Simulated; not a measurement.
# C3H2F4 (SMILES C=C(F)C(F)(F)F), run twice

Wanted: the energy of C3H2F4, CCSD(T)/pc-1 (density fitting with def2-universal-jkfit).

Program for the calculation: unnamed code.

4 further runs of the same task are left out: 4 set aside as unsound or not needed.

**1. The structure to begin with**

C3H2F4 has 9 atoms, charge 0, and is taken as a singlet. SMILES: `C=C(F)C(F)(F)F`. The coordinates come from a PBE0-D4/def2-TZVP relaxation.

Bond lengths: C1–C2 1.315 Å, C2–F3 1.331 Å, C2–C4 1.505 Å, C4–F5 1.335 Å, C4–F6 1.332 Å, C4–F7 1.335 Å, C1–H8 1.082 Å, C1–H9 1.079 Å. Some angles: C1–C2–F3 123.0°, C1–C2–C4 125.9°, F3–C2–C4 111.1°, C2–C4–F5 110.9°, C2–C4–F6 111.2°, C2–C4–F7 110.9°, F5–C4–F6 108.1°, F5–C4–F7 107.4°, F6–C4–F7 108.1°, C2–C1–H8 120.5°.

**2. The input as first written**

File in.yaml:

```yaml
crystal:
  periodic: [false, false, false]
  atoms:
    - {symbol: C, position_ang: [0.141300, -0.942200, 1.073600]}
    - {symbol: C, position_ang: [-0.034700, -0.525700, -0.161700]}
    - {symbol: F, position_ang: [-0.225800, -1.353100, -1.186000]}
    - {symbol: C, position_ang: [-0.050500, 0.909300, -0.615200]}
    - {symbol: F, position_ang: [-1.218900, 1.216800, -1.184200]}
    - {symbol: F, position_ang: [0.143300, 1.739700, 0.407600]}
    - {symbol: F, position_ang: [0.905600, 1.134000, -1.519800]}
    - {symbol: H, position_ang: [0.136100, -1.999400, 1.302000]}
    - {symbol: H, position_ang: [0.292200, -0.225700, 1.866800]}
basis:
  gaussian:
    orbitals: cc-pVTZ-PP
    fitting: {mean_field: def2-universal-jkfit}
hamiltonian:
  pseudopotentials: {relativity: none}
correlation:
  method: ccsd_t
accuracy: high
scf:
  omitted_lower_state_checks: [starts, orbital_swaps]
```

Command:

```
$ dft run in.yaml --threads 1 --pin off --max-ram 2610MiB --events-out events.jsonl --progress --plain --runs-dir runs
```

The log of the run:

```text
Warning: RAYON_NUM_THREADS=1 ignored (pool sized by the plan → 1); use --threads N
Functional definition: HF
  name "HF"
  exchange = exact_x
  correlation = 0
these checks for a lower state are left out or cut short: starts, orbital_swaps
Error: pseudopotentials/gaussian/cc-pvtz-pp.bse: the basis set cc-pVTZ-PP has no functions for C
```

It took 0.04 s on 1 thread of Arm Neoverse V1, shared host.

**3. Diagnosis**

The program refused the input.

The telling line is `Error: pseudopotentials/gaussian/cc-pvtz-pp.bse: the basis set cc-pVTZ-PP has no functions for C`. What is wrong: the basis is misnamed or doesn't suit the job. To mend it: basis set pc-1 in place of cc-pVTZ-PP.

**4. The mended input**

in.yaml: that of step 2 with these lines changed.

```diff
@@ -14,3 +14,3 @@
   gaussian:
-    orbitals: cc-pVTZ-PP
+    orbitals: pc-1.json
     fitting: {mean_field: def2-universal-jkfit}
@@ -23 +23,2 @@
   omitted_lower_state_checks: [starts, orbital_swaps]
+output: {orbitals: {seedname: orbitals}}
```

The basis set pc-1 is read from a file made from the Basis Set Exchange's data (not shown).

Command:

```
$ dft run in.yaml --threads 1 --pin off --max-ram 2610MiB --events-out events.jsonl --progress --plain --runs-dir runs
```

The log of the run:

```text
Warning: RAYON_NUM_THREADS=1 ignored (pool sized by the plan → 1); use --threads N
[... 4 set-up lines as earlier in the session ...]
these checks for a lower state are left out or cut short: starts, orbital_swaps
569 factors; integrals over basis functions are off by at most 2.0e-1 eV
mean field evaluation 1: about -13936.8958 eV, gradient 4.9e1 eV
mean field evaluation 2: about -13940.3632 eV, gradient 2.9e1 eV
mean field evaluation 4: about -13941.8083 eV, gradient 1.1e0 eV
mean field evaluation 8: about -13941.8130 eV, gradient 8.4e-9 eV
mean field -13941.81298303 eV, -512.3521770263 hartree, gradient 8.4e-9 eV, S^2 0.000000; 0 other end points of the search recorded, 0 dependent functions left out
7 core orbitals not correlated: weight in the atoms' cores, before any rotation towards them, 1.000 or more for the frozen orbitals, at most 0.000 for the correlated occupied ones
reference -13941.81298303 eV, -512.3521770263 hartree; 21, 21 occupied and 80, 80 virtual orbitals, 569 factors
second order -30.37249147 eV of doubles, -0.00000000 eV of singles
cycle   1  -30.09535618 eV  change    2.8e-1 eV  update   1.2e-1
cycle   2  -30.77901735 eV  change   -6.8e-1 eV  update   3.6e-2
cycle   3  -30.95601463 eV  change   -1.8e-1 eV  update   1.8e-2
cycle   4  -30.95093573 eV  change    5.1e-3 eV  update   4.1e-3
cycle   5  -30.94804811 eV  change    2.9e-3 eV  update   1.9e-3
cycle   6  -30.94885452 eV  change   -8.1e-4 eV  update   5.1e-4
cycle   7  -30.94870850 eV  change    1.5e-4 eV  update   1.9e-4
cycle   8  -30.94854380 eV  change    1.6e-4 eV  update   6.3e-5
cycle   9  -30.94855091 eV  change   -7.1e-6 eV  update   2.5e-5
cycle  10  -30.94857003 eV  change   -1.9e-5 eV  update   8.5e-6
cycle  11  -30.94856330 eV  change    6.7e-6 eV  update   2.2e-6
cycle  12  -30.94856478 eV  change   -1.5e-6 eV  update   8.4e-7
cycle  13  -30.94856503 eV  change   -2.5e-7 eV  update   2.4e-7
cycle  14  -30.94856516 eV  change   -1.3e-7 eV  update   1.0e-7
cycle  15  -30.94856527 eV  change   -1.1e-7 eV  update   4.9e-8
cycle  16  -30.94856532 eV  change   -5.1e-8 eV  update   2.9e-8
cycle  17  -30.94856509 eV  change    2.3e-7 eV  update   1.3e-7
cycle  18  -30.94856515 eV  change   -6.0e-8 eV  update   2.5e-8
cycle  19  -30.94856513 eV  change    1.5e-8 eV  update   6.8e-9
cycle  20  -30.94856513 eV  change    1.6e-9 eV  update   2.3e-9
perturbative correction -0.75791930 eV, -0.0278530205 hartree
Total energy: -13973.51946747 eV, -513.5173688377 hartree
Checks for a lower state left out: starts, orbital_swaps
```

Wall time 96 s (1 thread of Arm Neoverse V1, shared host); peak memory 0.68 GiB.

**5. Results**

Level: CCSD(T)/pc-1 (density fitting with def2-universal-jkfit).

| quantity | value |
| --- | --- |
| total energy | -513.51737 Eh |
| HOMO energy (Hartree–Fock orbitals) | -11.57 eV |
| LUMO energy (Hartree–Fock orbitals) | 3.25 eV |
| HOMO–LUMO gap (Hartree–Fock orbitals) | 14.82 eV |
| correlation energy (7 core orbitals frozen) | -1165.2 mEh |
| (T) correction | -27.85 mEh |
| T1 diagnostic | 0.012 |

**Reading.** The triples make up 2.4 % of the correlation energy.
